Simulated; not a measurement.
# ReB3: candidate structures

Aim: relax 2 candidate structures of ReB3 by the same steps and rank them by energy.

Computed with an electronic-structure code (DFT PBE, scalar-relativistic, plane waves, PAW, unless a step's input says otherwise).

**1. Starting point**

The structure is cubic, space group Pm-3m (No. 221). The conventional cell has a = 3.208 Å, b = 3.208 Å, c = 3.208 Å, α = 90.00°, β = 90.00°, γ = 90.00°. Around Re (site symmetry m-3m) lie 12 B at 2.27 Å. B (site symmetry 4/mmm) has 4 Re at 2.27 Å and 8 B at 2.27 Å as nearest neighbours.

As a file:

```cif
data_structure
_symmetry_space_group_name_H-M 'Pm-3m'
_symmetry_Int_Tables_number 221
_cell_length_a 3.2081
_cell_length_b 3.2081
_cell_length_c 3.2081
_cell_angle_alpha 90.000
_cell_angle_beta 90.000
_cell_angle_gamma 90.000
_cell_volume 33.02
loop_
_atom_site_label
_atom_site_type_symbol
_atom_site_symmetry_multiplicity
_atom_site_Wyckoff_symbol
_atom_site_fract_x
_atom_site_fract_y
_atom_site_fract_z
_atom_site_occupancy
Re1 Re 1 a 0.00000 0.00000 0.00000 1
B1 B 3 c 0.00000 0.50000 0.50000 1
```

This is candidate A: Cu3Au (L1_2) type (Pm-3m, No. 221).

**2. Quick check of gap, pressure and forces (candidate A)**

input.yaml reads:

```yaml
crystal:
  lattice:
    - [3.2080548004, 0.0, 0.0]
    - [0.0, 3.2080548004, 0.0]
    - [0.0, 0.0, 3.2080548004]
  atoms:
    - { symbol: Re, position: [0.0, 0.0, 0.0] }
    - { symbol: B, position: [0.0, 0.5, 0.5] }
    - { symbol: B, position: [0.5, 0.0, 0.5] }
    - { symbol: B, position: [0.5, 0.5, 0.0] }
basis:
  ecutwfc: 420
kpoints:
  mp_grid: { grid: [6, 6, 6] }
hamiltonian:
  xc: pbe
scf:
  occupations: { method: gaussian, width: 0.1 }
  lower_state_search: "off"
output:
  forces: true
  stress: true
  eigenvalues: true
```

On the command line:

```
> dft run input.yaml --threads 1 --pin off --max-ram 2560MiB --backend cpu --events-out ev --progress --plain --runs-dir out
```

The log of the run (excerpt; [...] marks lines left out):

```text
[...]
SCF converged after 6 iterations
Free energy (F): -11331.919251 eV
[...]
E sigma→0 (E₀):  -11331.912311 eV
Entropy (-TS):   -0.013881 eV (-3.470 meV/atom)
Fermi energy:    18.930056 eV
[...]
--- Forces (eV/Å), atoms counted from 1 ---
  atom   1  Re    -0.00000000     0.00000000     0.00000000
  atom   2  B      0.00000000     0.00000000    -0.00000000
  atom   3  B      0.00000000    -0.00000000    -0.00000000
  atom   4  B      0.00000000     0.00000000    -0.00000000
[...]
--- Stress (GPa, compression-positive) ---
        9.218890      -0.000000       0.000000
       -0.000000       9.218890      -0.000000
        0.000000       0.000000       9.218890
  P = ⅓ Tr σ = 9.2189 GPa (92.189 kbar)
--- Band table (eV; the first three rows and the last of 20) ---
  k-point 0: bands = ["-61.6410", "-23.6577", "-23.6577", "-23.6577", "3.0023", "11.6354", "11.6354", "14.2367", "14.2367", "14.2367", "17.4237", "17.4237", "17.4237", "21.5233", "21.5233", "21.5233"]
[...]
```

Wall time 0.51 s (1 thread of Intel Xeon 6975P-C (Granite Rapids), shared host); peak memory 0.32 GiB.

From the probe: pressure 9.2 GPa, largest force 0.00 eV/Å, gap on this mesh none (metal). Stress or forces are large, so a loose relaxation on a coarse mesh comes first.

**3. Coarse relaxation (candidate A)**

input.yaml, as its differences from that of step 2:

```diff
@@ -23 +23,6 @@
   eigenvalues: true
+relax:
+  adjacent_minimum: "off"
+  f_tol: 0.04
+  max_steps: 70
+  cell: { stress_tol: 0.4 }
```

On the command line:

```
> dft run input.yaml --threads 1 --pin off --max-ram 2560MiB --backend cpu --events-out ev --progress --plain --runs-dir out
```

The log of the run (excerpt; [...] marks lines left out):

```text
Warning: RAYON_NUM_THREADS=1 ignored (pool sized by the plan → 1); use --threads N
[...]
Pseudopotentials: kind: paw
Pseudopotential: Re, paw, valence charge 15, recommended cutoff 420 eV (normal), Re.paw
Pseudopotential: B, paw, valence charge 3, recommended cutoff 420 eV (normal), B.paw
Functional definition: PBE
[...]
Crystal: 4 atoms, lattice volume = 33.016 Å³
[...]
  cell:  # Å, volume = 33.9798 Å³
    - [3.2389685774833623, -9.62964972193618e-35, 1.2839532962581572e-34]
    - [-9.62964972193618e-35, 3.2389685774833623, -3.209883240645393e-35]
    - [1.2839532962581572e-34, 0.0, 3.2389685774833623]
  atoms:
    - { symbol: Re, position: [-6.253562205836475e-37, 6.253562205836472e-37, 3.908476378647796e-37] }
    - { symbol: B, position: [4.3774935440855285e-36, 0.5, 0.5] }
    - { symbol: B, position: [0.5, -1.2507124411672954e-36, 0.5] }
    - { symbol: B, position: [0.5, 0.5, 1.328881968740251e-36] }
```

It took 1.6 s on 1 thread of Intel Xeon 6975P-C (Granite Rapids), shared host; peak memory 0.34 GiB.

Step by step:

```csv
step,E - E(step 1) (eV/cell),largest force component (eV/Å),pressure (GPa),volume (Å³)
1,0.0000,0.0000,9.22,33.02
2,-0.0252,0.0000,0.01,33.98
3,-0.0272,0.0000,0.06,33.98
```

Step 1 is the start. Step 3 repeats the geometry before it on a plane-wave basis chosen anew for that cell, so its energy need not be comparable with the rows above.

|  | before | after | change |
| --- | --- | --- | --- |
| a (Å) | 3.208 | 3.239 | +1.0 % |
| b (Å) | 3.208 | 3.239 | +1.0 % |
| c (Å) | 3.208 | 3.239 | +1.0 % |
| volume (Å³/atom) | 8.25 | 8.49 | +2.9 % |
| shortest distance (Å) | 2.268 | 2.290 | +1.0 % |
| space group (0.01 Å) | Pm-3m | Pm-3m | same |

Forces and stress were held to the start's 48 operations: a distortion of lower symmetry was not tested.

**4. Relaxing cell and atoms (candidate A)**

input.yaml reads:

```yaml
crystal:
  lattice:
    - [3.2389685775, 0.0, 0.0]
    - [0.0, 3.2389685775, 0.0]
    - [0.0, 0.0, 3.2389685775]
  atoms:
    - { symbol: Re, position: [0.0, 0.0, 0.0] }
    - { symbol: B, position: [0.0, 0.5, 0.5] }
    - { symbol: B, position: [0.5, 0.0, 0.5] }
    - { symbol: B, position: [0.5, 0.5, 0.0] }
basis:
  ecutwfc: 420
kpoints:
  mp_grid: { grid: [14, 14, 14] }
hamiltonian:
  xc: pbe
scf:
  occupations: { method: gaussian, width: 0.1 }
output:
  forces: true
  stress: true
  eigenvalues: true
relax:
  adjacent_minimum: "off"
  f_tol: 0.01
  max_steps: 80
  cell: { stress_tol: 0.05 }
```

On the command line:

```
> dft run input.yaml --threads 1 --pin off --max-ram 2560MiB --backend cpu --events-out ev --progress --plain --runs-dir out
```

The log of the run (excerpt; [...] marks lines left out):

```text
Warning: RAYON_NUM_THREADS=1 ignored (pool sized by the plan → 1); use --threads N
[...]
[... 4 set-up lines as earlier in the session ...]
[...]
Crystal: 4 atoms, lattice volume = 33.980 Å³
[...]
  cell:  # Å, volume = 33.9711 Å³
    - [3.238694110404544, 0.0, 0.0]
    - [1.6049416203226965e-35, 3.238694110404544, 0.0]
    - [-8.024708101613482e-36, 0.0, 3.238694110404544]
  atoms:
    - { symbol: Re, position: [6.0487071871585e-39, 9.677931499453602e-39, -1.2097414374317e-39] }
    - { symbol: B, position: [2.540457018606566e-38, 0.5, 0.5] }
    - { symbol: B, position: [0.5, 8.05849678607884e-55, 0.5] }
    - { symbol: B, position: [0.5, 0.5, 3.6292243122951e-39] }
```

Wall time 6 s (1 thread of Intel Xeon 6975P-C (Granite Rapids), shared host); peak memory 0.41 GiB.

The steps of the relaxation:

```
step  energy from step 1 (eV/cell)  largest force component (eV/Å)  pressure (GPa)  volume (Å³)
   1                        0.0000                          0.0000           -0.07        33.98
   2                        0.0000                          0.0000            0.00        33.97
   3                        0.0000                          0.0000            0.00        33.97
```

Step 1 is the start. Step 3 repeats the geometry before it on a plane-wave basis chosen anew for that cell, so its energy need not be comparable with the rows above.

|  | before | after | change |
| --- | --- | --- | --- |
| a (Å) | 3.239 | 3.239 | 0.0 % |
| b (Å) | 3.239 | 3.239 | 0.0 % |
| c (Å) | 3.239 | 3.239 | 0.0 % |
| volume (Å³/atom) | 8.49 | 8.49 | 0.0 % |
| shortest distance (Å) | 2.290 | 2.290 | 0.0 % |
| space group (0.01 Å) | Pm-3m | Pm-3m | same |

Forces and stress were held to the start's 48 operations: a distortion of lower symmetry was not tested.

**5. Candidate B: Ni3Sn (D0_19) type (P6_3/mmc, No. 194)**

It takes space group P6_3/mmc (No. 194, hexagonal). Conventional cell: a = 4.620 Å, b = 4.620 Å, c = 3.708 Å, α = 90.00°, β = 90.00°, γ = 120.00°. Around Re (site symmetry -6m2) lie 12 B at 2.28 to 2.31 Å. B (site symmetry mm2) has 4 Re at 2.28 to 2.31 Å and 8 B at 2.29 to 2.31 Å as nearest neighbours.

```
CELL_PARAMETERS angstrom
4.61968 0.00000 0.00000
-2.30984 4.00076 0.00000
0.00000 0.00000 3.70800
ATOMIC_POSITIONS crystal
Re 0.33333 0.66667 0.25000
Re 0.66667 0.33333 0.75000
B 0.83300 0.66600 0.25000
B 0.16700 0.83300 0.75000
B 0.33400 0.16700 0.25000
B 0.16700 0.33400 0.75000
B 0.83300 0.16700 0.25000
B 0.66600 0.83300 0.75000
```

**6. A first look at the start (candidate B)**

input.yaml reads:

```yaml
crystal:
  lattice:
    - [4.6196760754, 0.0, 0.0]
    - [-2.3098380377, 4.0007568385, 0.0]
    - [0.0, 0.0, 3.708002831]
  atoms:
    - { symbol: Re, position: [0.3333333333, 0.6666666667, 0.25] }
    - { symbol: Re, position: [0.6666666667, 0.3333333333, 0.75] }
    - { symbol: B, position: [0.833, 0.666, 0.25] }
    - { symbol: B, position: [0.167, 0.833, 0.75] }
    - { symbol: B, position: [0.334, 0.167, 0.25] }
    - { symbol: B, position: [0.167, 0.334, 0.75] }
    - { symbol: B, position: [0.833, 0.167, 0.25] }
    - { symbol: B, position: [0.666, 0.833, 0.75] }
basis:
  ecutwfc: 420
kpoints:
  mp_grid: { grid: [6, 6, 6] }
hamiltonian:
  xc: pbe
scf:
  occupations: { method: gaussian, width: 0.1 }
  lower_state_search: "off"
output:
  forces: true
  stress: true
  eigenvalues: true
```

On the command line:

```
> dft run input.yaml --threads 1 --pin off --max-ram 2560MiB --backend cpu --events-out ev --progress --plain --runs-dir out
```

The log of the run (excerpt; [...] marks lines left out):

```text
Warning: RAYON_NUM_THREADS=1 ignored (pool sized by the plan → 1); use --threads N
[...]
[... 4 set-up lines as earlier in the session ...]
[...]
Crystal: 8 atoms, lattice volume = 68.532 Å³
[...]
  atom   5  B     -1.26822055    -0.73220748     0.00000000
  atom   6  B     -0.00000000    -1.46441495    -0.00000000
  atom   7  B      1.26822055    -0.73220748    -0.00000000
  atom   8  B      1.26822055     0.73220748    -0.00000000
[...]
--- Stress (GPa, compression-positive) ---
      -11.841790      -0.000000       0.000000
       -0.000000     -11.841790       0.000000
        0.000000       0.000000      11.253901
  P = ⅓ Tr σ = -4.1432 GPa (-41.432 kbar)
--- Band table (eV; the first three rows and the last of 28) ---
[...]
```

It took 1.8 s on 1 thread of Intel Xeon 6975P-C (Granite Rapids), shared host; peak memory 0.39 GiB.

Read-out: pressure -4.1 GPa, largest force 1.46 eV/Å, gap on this mesh none (metal). Stress or forces are large, so a loose relaxation on a coarse mesh comes first.

(Part 1 of 3 ends here.)
